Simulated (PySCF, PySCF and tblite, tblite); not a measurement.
# C₅H₁₁GeN: telling isomers apart by computed NMR, part 4 of 4

PySCF and tblite. Atoms count from 0.

### Step 16. The ensemble, isomer B: properties at KT2/pcSseg-1 in tetrahydrofuran

The job: settings as JSON, then the geometry in Å.

```
{"job": {"study": "conf", "smiles": "C=C/C(C)=N/[CH2][GeH3]", "search": {"seed": 5527, "n_embed": 90, "ff_keep": 18, "window": 2.5, "nmax": 5, "temps": [250, 298.15, 350], "t_ref": 298.15, "order": 0.0005}, "level": {"nmr": {"xc": "KT2", "basis": "pcSseg-1", "solvent": "tetrahydrofuran"}, "sp": {"xc": "B3LYP", "basis": "def2-SVP", "solvent": "tetrahydrofuran"}}, "kind": "conf"}, "charge": 0, "multiplicity": 1}
C     -3.083395    -0.578336     0.026599
C     -1.896295    -0.633559    -0.565280
C     -0.691353     0.094301    -0.179531
C     -0.656507     0.854055     1.121040
N      0.262332     0.037754    -1.020324
C      1.506603     0.688788    -0.831459
Ge     2.770793    -0.677727    -0.139545
H     -3.282344     0.027302     0.894811
H     -3.920022    -1.140844    -0.351465
H     -1.760387    -1.239956    -1.450363
H      0.316736     0.734449     1.597893
H     -1.420181     0.494731     1.802617
H     -0.820509     1.916776     0.938633
H      1.872106     0.992289    -1.817367
H      1.480825     1.575432    -0.186477
H      2.779018    -1.873569    -1.027046
H      4.162751    -0.127413    -0.052979
H      2.371068    -1.138155     1.228589
```

Output:

```text
conformer  sym    E(xTB)   E(DFT)   G(298.15 K)  weight  dipole/D
    1     C1      0.157    1.658    1.499   0.0737    2.062
    2     C1      0.000    0.000    0.000   0.9263    2.200

mean shielding (ppm) by class
class atoms           250 K   298.15 K      350 K
  0 C  0             70.656     70.648     70.638
  1 C  1             44.334      44.48      44.65
  2 C  2             26.363     26.488     26.633
  3 C  3            174.694    174.438     174.14
  4 N  4            -83.783    -82.992    -82.074
  5 C  5            141.709    141.708    141.708
  6 Ge 6           1585.563   1585.725   1585.912
  7 H  7             25.845     25.822     25.797
  8 H  8             25.965     25.976     25.989
  9 H  9             25.318     25.317     25.316
 10 H  10,11,12       29.54      29.54      29.54
 11 H  13,14         27.309      27.31      27.31
 12 H  15,16,17      28.098     28.098     28.099
```

It took 68 s on 1 thread of AMD EPYC 9R14, shared host. This counts the runs that the step sums up.

The search (ETKDG and KDG, UFF, GFN2-xTB) embedded 90 structures, kept 4 distinct ones after the force field and 2 after xTB; 2 were carried on (window 2.5 kcal/mol at the search's own energies). Energies: B3LYP/def2-SVP in tetrahydrofuran with D3(BJ).

Conformer by conformer (298 K):

```
no.  group  mirror pair  ΔE xTB  ΔE DFT    ΔG  weight (%)  μ (D)  C0–C1–C2–N4 (°)  C2–N4–C5–Ge6 (°)     A, B, C (GHz)
  1     C1          yes    0.16    1.66  1.50         7.4   2.06               -5              -100  3.35, 0.80, 0.72
  2     C1          yes    0.00    0.00  0.00        92.6   2.20             -170                98  4.62, 0.69, 0.67
```

Energies in kcal/mol. ΔG holds xTB vibrations and rotation, symmetry numbers and mirror pairs.

Weights (%) by temperature:

```
no.  250 K  298 K  350 K
  2   95.5   92.6   89.2
  1    4.5    7.4   10.8
```

How the weights hang on the way they are made:

```
                      scheme    2   1  mean μ (D)
             DFT free energy   93   7        2.19
DFT energy, symmetry counted   94   6        2.19
            DFT energy alone   94   6        2.19
xTB energy, symmetry counted   57  43        2.14
             xTB free energy   50  50        2.13
       lowest conformer only  100   0        2.20
               equal weights   50  50        2.13
```

Shifts against references run at the same level (¹³C TMS 186.3, ¹H TMS 31.60 ppm of shielding), by class of atoms, at 298 K:

```
        atoms                                environment      no. 2      no. 1    average
           C2                                 C=N carbon      160.1      155.8      159.8
           C1                                  alkene CH      142.2      137.2      141.8
           C0                       terminal =CH2 carbon      115.6      115.9      115.7
           C5                 sp3 CH2 bonded to Ge and N       44.6       44.6       44.6
           C3                              methyl carbon       11.2       20.0       11.9
           H9                   hydrogen on an alkene CH       6.28       6.32       6.28
           H7         hydrogen on a terminal =CH2 carbon       5.72       6.48       5.78
           H8         hydrogen on a terminal =CH2 carbon       5.65       5.27       5.62
     H13, H14  hydrogen on an sp3 CH2 bonded to Ge and N       4.29       4.28       4.29
H15, H16, H17        hydrogen on a germanium bonded to C       3.50       3.50       3.50
H10, H11, H12                hydrogen on a methyl carbon       2.06       2.05       2.06
           N4                             imine nitrogen  -85.0 (σ)  -57.9 (σ)  -83.0 (σ)
          Ge6                 germanium bonded to C, 3 H   1585 (σ)   1591 (σ)   1586 (σ)
```

Effective distances for nuclear Overhauser effects, ⟨r⁻⁶⟩^(−1/6) over all pairs of two classes (Å): H7···H8 1.82; H8···H9 2.43; H7···H10 2.53; H10···H13 2.84; H7···H9 3.07; H13···H15 3.28; H9···H10 3.59; H10···H15 3.85.

### Step 17. Shieldings, isomer B, conformer 1: PBE/pcSseg-1 in dimethylsulfoxide

The job: settings as JSON, then the geometry in Å.

```
{"job": {"xc": "PBE", "basis": "pcSseg-1", "solvent": "dimethylsulfoxide", "grid": 1, "kind": "nmr", "pop": false}, "charge": 0, "multiplicity": 1}
C      2.244447     1.532025     0.911804
C      2.057351     0.588027    -0.008118
C      0.840202    -0.220555    -0.100163
C      0.732299    -1.183281    -1.258411
N     -0.043512    -0.083489     0.809352
C     -1.279707    -0.810065     0.778915
Ge    -2.571575     0.475081     0.040905
H      1.487475     1.761425     1.652151
H      3.154514     2.112539     0.961808
H      2.829564     0.381787    -0.743765
H     -0.191102    -0.998958    -1.817181
H      0.713251    -2.214085    -0.901459
H      1.575900    -1.068155    -1.936408
H     -1.234103    -1.765230     0.239910
H     -1.572329    -1.029118     1.816100
H     -2.486379     1.756850     0.793666
H     -2.288250     0.791671    -1.388426
H     -3.976804    -0.020152     0.137664
```

Output:

```text
final grid: 65632 points
cycle   1  E = -2327.8232860656  dE = -9.979e-02  |g| = 1.190e+00  |ddm| = 3.965e+00
cycle   2  E = -2327.6799553017  dE =  1.433e-01  |g| = 1.472e+00  |ddm| = 1.833e+00
cycle   3  E = -2327.9477116835  dE = -2.678e-01  |g| = 2.681e-01  |ddm| = 1.310e+00
cycle   4  E = -2327.9573317761  dE = -9.620e-03  |g| = 1.708e-01  |ddm| = 3.572e-01
cycle   5  E = -2327.9639249813  dE = -6.593e-03  |g| = 2.746e-02  |ddm| = 1.776e-01
cycle   6  E = -2327.9640860010  dE = -1.610e-04  |g| = 1.281e-02  |ddm| = 3.297e-02
cycle   7  E = -2327.9641263453  dE = -4.034e-05  |g| = 3.341e-03  |ddm| = 1.221e-02
cycle   8  E = -2327.9641291648  dE = -2.819e-06  |g| = 1.067e-03  |ddm| = 3.784e-03
cycle   9  E = -2327.9641294786  dE = -3.138e-07  |g| = 1.835e-04  |ddm| = 1.160e-03
cycle  10  E = -2327.9641294864  dE = -7.838e-09  |g| = 7.472e-05  |ddm| = 2.548e-04
cycle  11  E = -2327.9641294877  dE = -1.244e-09  |g| = 1.222e-05  |ddm| = 6.571e-05
cycle  12  E = -2327.9641294877  dE = -3.683e-11  |g| = 4.033e-06  |ddm| = 1.510e-05
converged SCF energy = -2327.9641294877

GIAO shielding tensors (ppm)
atom      isotropic    diamagn.    paramagn.     s11        s22        s33       span
  0 C       58.456     253.716    -195.260    -44.814     48.340    171.842    216.655
  1 C       36.766     255.737    -218.971    -68.455     48.210    130.543    198.997
  2 C       16.048     257.508    -241.460    -82.576      9.677    121.042    203.618
  3 C      161.596     252.496     -90.900    148.110    157.966    178.711     30.601
  4 N      -84.531     333.971    -418.502   -411.870    -98.112    256.389    668.258
  5 C      135.843     252.267    -116.423    108.619    132.678    166.232     57.613
  6 Ge    1536.347    2755.798   -1219.451   1450.499   1510.187   1648.354    197.855
  7 H       24.844      33.054      -8.210     22.942     23.534     28.056      5.115
  8 H       26.090      27.494      -1.404     24.397     25.464     28.407      4.010
  9 H       24.850      31.676      -6.826     22.458     23.519     28.574      6.116
 10 H       29.426      32.146      -2.720     24.555     30.667     33.056      8.501
 11 H       29.260      30.302      -1.042     24.991     28.139     34.651      9.660
 12 H       29.640      30.929      -1.290     26.117     28.560     34.242      8.124
 13 H       27.388      32.097      -4.708     23.543     27.332     31.291      7.748
 14 H       27.179      30.115      -2.936     23.641     25.171     32.725      9.085
 15 H       28.226      30.080      -1.854     21.908     23.405     39.363     17.455
 16 H       28.414      30.155      -1.741     21.314     24.649     39.279     17.965
 17 H       27.899      28.850      -0.951     21.404     22.055     40.237     18.833
```

Run time: 16 s. Hardware: 1 thread of AMD EPYC 9R14, shared host; peak memory 1 GiB.

In short: HOMO -5.69 eV, LUMO -2.19 eV; dipole 2.38 D.

### Step 18. Shieldings, isomer B, conformer 2: PBE/pcSseg-1 in dimethylsulfoxide

The job: settings as JSON, then the geometry in Å.

```
{"job": {"xc": "PBE", "basis": "pcSseg-1", "solvent": "dimethylsulfoxide", "grid": 1, "kind": "nmr", "pop": false}, "charge": 0, "multiplicity": 1}
C     -3.031728    -0.697705     0.080279
C     -1.882190    -0.621083    -0.586522
C     -0.684239     0.123547    -0.208583
C     -0.644840     0.919520     1.072345
N      0.281952     0.068776    -1.043261
C      1.529706     0.734748    -0.805431
Ge     2.705010    -0.686308    -0.124567
H     -3.212243    -0.201907     1.024601
H     -3.861420    -1.275890    -0.302952
H     -1.778925    -1.147263    -1.533358
H      0.238535     0.641138     1.656013
H     -1.526629     0.741790     1.682825
H     -0.586794     1.986992     0.855228
H      1.926235     1.067620    -1.775502
H      1.460782     1.616880    -0.156442
H      2.629857    -1.870290    -1.023585
H      4.131015    -0.248548    -0.056679
H      2.297157    -1.145700     1.233933
```

Output:

```text
final grid: 65632 points
cycle   1  E = -2327.8293509736  dE = -1.013e-01  |g| = 1.187e+00  |ddm| = 3.969e+00
cycle   2  E = -2327.6956696781  dE =  1.337e-01  |g| = 1.456e+00  |ddm| = 1.681e+00
cycle   3  E = -2327.9559029601  dE = -2.602e-01  |g| = 2.293e-01  |ddm| = 1.163e+00
cycle   4  E = -2327.9609758159  dE = -5.073e-03  |g| = 1.700e-01  |ddm| = 2.947e-01
cycle   5  E = -2327.9676202233  dE = -6.644e-03  |g| = 2.732e-02  |ddm| = 1.618e-01
cycle   6  E = -2327.9677781034  dE = -1.579e-04  |g| = 1.209e-02  |ddm| = 3.269e-02
cycle   7  E = -2327.9678141555  dE = -3.605e-05  |g| = 2.787e-03  |ddm| = 1.126e-02
cycle   8  E = -2327.9678160135  dE = -1.858e-06  |g| = 1.079e-03  |ddm| = 3.172e-03
cycle   9  E = -2327.9678163282  dE = -3.147e-07  |g| = 1.565e-04  |ddm| = 1.086e-03
cycle  10  E = -2327.9678163342  dE = -6.044e-09  |g| = 5.937e-05  |ddm| = 2.192e-04
cycle  11  E = -2327.9678163350  dE = -7.471e-10  |g| = 1.452e-05  |ddm| = 5.479e-05
converged SCF energy = -2327.9678163350

GIAO shielding tensors (ppm)
atom      isotropic    diamagn.    paramagn.     s11        s22        s33       span
  0 C       57.419     254.855    -197.435    -48.674     53.950    166.983    215.657
  1 C       32.791     251.850    -219.059    -70.035     43.447    124.963    194.998
  2 C       12.073     257.989    -245.916    -80.071     -1.252    117.541    197.612
  3 C      171.502     252.955     -81.453    150.808    178.283    185.415     34.607
  4 N     -112.152     333.043    -445.195   -450.981   -112.803    227.328    678.309
  5 C      135.389     252.418    -117.028    107.871    132.436    165.862     57.991
  6 Ge    1531.496    2755.416   -1223.920   1451.686   1494.636   1648.166    196.480
  7 H       25.449      32.400      -6.952     22.765     24.298     29.283      6.517
  8 H       25.570      27.579      -2.010     23.831     24.757     28.121      4.290
  9 H       25.025      32.127      -7.102     22.608     23.526     28.941      6.333
 10 H       29.682      32.651      -2.969     24.355     30.569     34.122      9.767
 11 H       29.019      32.488      -3.469     24.491     28.684     33.882      9.391
 12 H       29.653      30.701      -1.048     25.014     28.136     35.809     10.795
 13 H       27.187      29.599      -2.413     23.736     25.040     32.785      9.049
 14 H       27.357      32.123      -4.766     23.520     27.398     31.154      7.634
 15 H       28.274      29.728      -1.454     22.087     23.262     39.474     17.386
 16 H       27.885      28.635      -0.750     21.371     22.077     40.208     18.837
 17 H       28.381      29.949      -1.568     21.226     24.717     39.200     17.974
```

Run time: 15 s. Hardware: 1 thread of AMD EPYC 9R14, shared host; peak memory 0.99 GiB.

This run: HOMO -5.75 eV, LUMO -2.02 eV; dipole 2.58 D.

### Step 19. The ensemble, isomer B: properties at PBE/pcSseg-1 in dimethylsulfoxide

The job: settings as JSON, then the geometry in Å.

```
{"job": {"study": "conf", "smiles": "C=C/C(C)=N/[CH2][GeH3]", "search": {"seed": 5527, "n_embed": 90, "ff_keep": 18, "window": 2.5, "nmax": 5, "temps": [250, 298.15, 350], "t_ref": 298.15, "order": 0.0005}, "level": {"nmr": {"xc": "PBE", "basis": "pcSseg-1", "solvent": "dimethylsulfoxide", "grid": 1}, "alter": {"geometry": "GFN1-xTB"}, "change": "PBE/pcSseg-1; solvent dimethylsulfoxide; grid level 1; GFN1-xTB geometries"}, "kind": "conf"}, "charge": 0, "multiplicity": 1}
C     -3.031728    -0.697705     0.080279
C     -1.882190    -0.621083    -0.586522
C     -0.684239     0.123547    -0.208583
C     -0.644840     0.919520     1.072345
N      0.281952     0.068776    -1.043261
C      1.529706     0.734748    -0.805431
Ge     2.705010    -0.686308    -0.124567
H     -3.212243    -0.201907     1.024601
H     -3.861420    -1.275890    -0.302952
H     -1.778925    -1.147263    -1.533358
H      0.238535     0.641138     1.656013
H     -1.526629     0.741790     1.682825
H     -0.586794     1.986992     0.855228
H      1.926235     1.067620    -1.775502
H      1.460782     1.616880    -0.156442
H      2.629857    -1.870290    -1.023585
H      4.131015    -0.248548    -0.056679
H      2.297157    -1.145700     1.233933
```

Output:

```text
conformer  sym    E(xTB)   E(DFT)   G(298.15 K)  weight  dipole/D
    1     C1      0.157    2.307    2.148   0.0259    2.381
    2     C1      0.000    0.000    0.000   0.9741    2.578

mean shielding (ppm) by class
class atoms           250 K   298.15 K      350 K
  0 C  0             57.432     57.446     57.466
  1 C  1             32.841     32.894     32.971
  2 C  2             12.122     12.176     12.253
  3 C  3            171.379    171.245    171.053
  4 N  4           -111.808   -111.436   -110.901
  5 C  5            135.395    135.401     135.41
  6 Ge 6           1531.557   1531.622   1531.716
  7 H  7             25.441     25.433     25.421
  8 H  8             25.576     25.583     25.593
  9 H  9             25.023      25.02     25.017
 10 H  10,11,12      29.451     29.451     29.451
 11 H  13,14         27.272     27.272     27.273
 12 H  15,16,17       28.18      28.18      28.18
```

Wall time 31 s (1 thread of AMD EPYC 9R14, shared host). This counts the runs that the step sums up.

Against the first level, at 298 K (shieldings, ppm; largest changes first):

```
atoms  KT2/pcSseg-1 in tetrahydrofuran  PBE/pcSseg-1 in dimethylsulfoxide  change
  Ge6                             1586                               1532     -54
   N4                            -83.0                             -111.4   -28.4
   C2                             26.5                               12.2   -14.3
   C0                             70.6                               57.4   -13.2
   C1                             44.5                               32.9   -11.6
   C5                            141.7                              135.4    -6.3
   C3                            174.4                              171.2    -3.2
   H8                            25.98                              25.58   -0.39
   H7                            25.82                              25.43   -0.39
   H9                            25.32                              25.02   -0.30
```

Weights: from B3LYP/def2-SVP in tetrahydrofuran energies 1: 7 %, 2: 93 %; from PBE/pcSseg-1 in dimethylsulfoxide energies 1: 3 %, 2: 97 % (with a dispersion term where the level has one and the same thermal terms, so they don't follow from the SCF energies alone). Times: 68 s and 31 s.

### Step 20. Assigning the signals

The job: settings as JSON, then the geometry in Å.

```
{"job": {"study": "set", "relation": "E/Z isomers", "members": [{"smiles": "[CH2:1]=[CH:2]/[C:3]([CH3:4])=[N:5]\\[CH2:6][GeH3:7]"}, {"smiles": "[CH2:1]=[CH:2]/[C:3]([CH3:4])=[N:5]/[CH2:6][GeH3:7]"}], "charge": 0, "search": {"seed": 5527, "n_embed": 90, "ff_keep": 18, "window": 2.5, "nmax": 5, "temps": [250, 298.15, 350], "t_ref": 298.15, "order": 0.0005}, "level": {"nmr": {"xc": "KT2", "basis": "pcSseg-1", "solvent": "tetrahydrofuran"}, "sp": {"xc": "B3LYP", "basis": "def2-SVP", "solvent": "tetrahydrofuran"}}, "dp4": {"C": [2.5, 10], "H": [0.2, 10]}, "second_levels": [{"nmr": {"xc": "PBE", "basis": "pcSseg-1", "solvent": "dimethylsulfoxide", "grid": 1}, "wide": true, "alter": {"geometry": "GFN1-xTB"}, "change": "PBE/pcSseg-1; solvent dimethylsulfoxide; grid level 1; GFN1-xTB geometries"}], "kind": "set"}, "charge": 0, "multiplicity": 1}
C     -0.293653    -1.410565     1.564376
C     -1.243581    -0.880568     0.809153
C     -1.069415     0.272526    -0.095204
C     -2.131301     1.327102     0.030085
N     -0.170351     0.447657    -0.968121
C      0.889811    -0.462740    -1.221494
Ge     2.541311     0.441577    -0.602330
H     -0.486762    -2.242918     2.221601
H      0.709737    -1.012516     1.583106
H     -2.253579    -1.271917     0.852695
H     -1.915709     2.146219    -0.649112
H     -2.168076     1.701211     1.052229
H     -3.106475     0.905560    -0.210159
H      0.972975    -0.569790    -2.307688
H      0.763303    -1.459658    -0.779806
H      2.501834     0.694619     0.873008
H      2.690568     1.762930    -1.273398
H      3.760604    -0.382411    -0.890598
```

Output:

```text
isomer  G rel   conformers  SMILES
A     1.115      3   C=C/C(C)=N\[CH2][GeH3]
B     0.000      2   C=C/C(C)=N/[CH2][GeH3]

signals of isomer B at the second level: probabilities [0.0, 1.0]
```

The 2 candidates (E/Z isomers), with energies and dipoles from their ensembles above, at 298 K; shieldings at KT2/pcSseg-1 in tetrahydrofuran:

```
isomer                  SMILES  conformers    ΔE    ΔG  μ rms (D)
     A  C=C/C(C)=N\[CH2][GeH3]           3  1.02  1.11       2.20
     B  C=C/C(C)=N/[CH2][GeH3]           2  0.00  0.00       2.19
```

Energies in kcal/mol.

The signals of isomer B, computed at a second level (PBE/pcSseg-1 in dimethylsulfoxide on GFN1-xTB geometries), stand in for a spectrum. The test takes 5 C values, 6 H values (hydrogens on carbon alone). Each candidate's shieldings are matched to them by assigned atoms (like hydrogens of one group may swap) by a straight-line fit, or by a shift alone where signals are few or close (slope 1; a small slope inflates the errors), and the errors are weighed by Student-t tails (C: width 2.5 ppm, H: width 0.2 ppm).

```
candidate  C slope  C mean error  C largest  H slope  H mean error  H largest   P(C)  P(H)  P(all)
        A     0.81           9.6       14.1     0.98          0.17       0.33    0.0   6.4     0.0
        B     0.93           0.9        2.0     0.92          0.10       0.13  100.0  93.6   100.0
```

Errors in ppm, probabilities in per cent.

### Step 21. Summary of results

This closing draws on all 4 parts.

| quantity | value |
| --- | --- |
| conformers, isomer A | 3; the first in weight is no. 2 (C1), 98 % at 298 K |
| root-mean-square dipole, isomer A | 2.20 D |
| averaged ¹³C shifts, isomer A (KT2/pcSseg-1 in tetrahydrofuran) | 157.0, 122.3, 121.2, 42.4, 27.1 ppm |
| averaged ¹H shifts, isomer A (KT2/pcSseg-1 in tetrahydrofuran) | 6.85, 5.85, 5.78, 4.40, 3.51, 2.15 ppm |
| conformers, isomer B | 2; the first in weight is no. 2 (C1), 93 % at 298 K |
| root-mean-square dipole, isomer B | 2.19 D |
| averaged ¹³C shifts, isomer B (KT2/pcSseg-1 in tetrahydrofuran) | 159.8, 141.8, 115.7, 44.6, 11.9 ppm |
| averaged ¹H shifts, isomer B (KT2/pcSseg-1 in tetrahydrofuran) | 6.28, 5.78, 5.62, 4.29, 3.50, 2.06 ppm |
| lowest in free energy | isomer B |
| signals of B (PBE/pcSseg-1 in dimethylsulfoxide on GFN1-xTB geometries) | best fit B, 100 % |

At 298 K conformer 2 holds 98 % of the ensemble for isomer A (99 % at 250 K, 96 % at 350 K). Spin-orbit coupling is left out, which matters at and beside the heavy atoms. Conformer 2 leads for isomer B with 93 % at 298 K, and its share goes from 96 % at 250 K to 89 % at 350 K. Among conformers of isomer B over 5 %, C3 differs by 8.8 ppm, while the average moves by 0.6 ppm from 250 to 350 K. Going from KT2/pcSseg-1 in tetrahydrofuran to PBE/pcSseg-1 in dimethylsulfoxide moves Ge6 of isomer B most, by 54 ppm of raw shielding (the geometries differ too); the energies behind both averages, dispersion terms included where typed, rank the same conformer first. The test names the right isomer, B, with 100 %. The stand-in spectrum is computed, so it shares conformers and some errors with the candidates; a measured one would test harder.
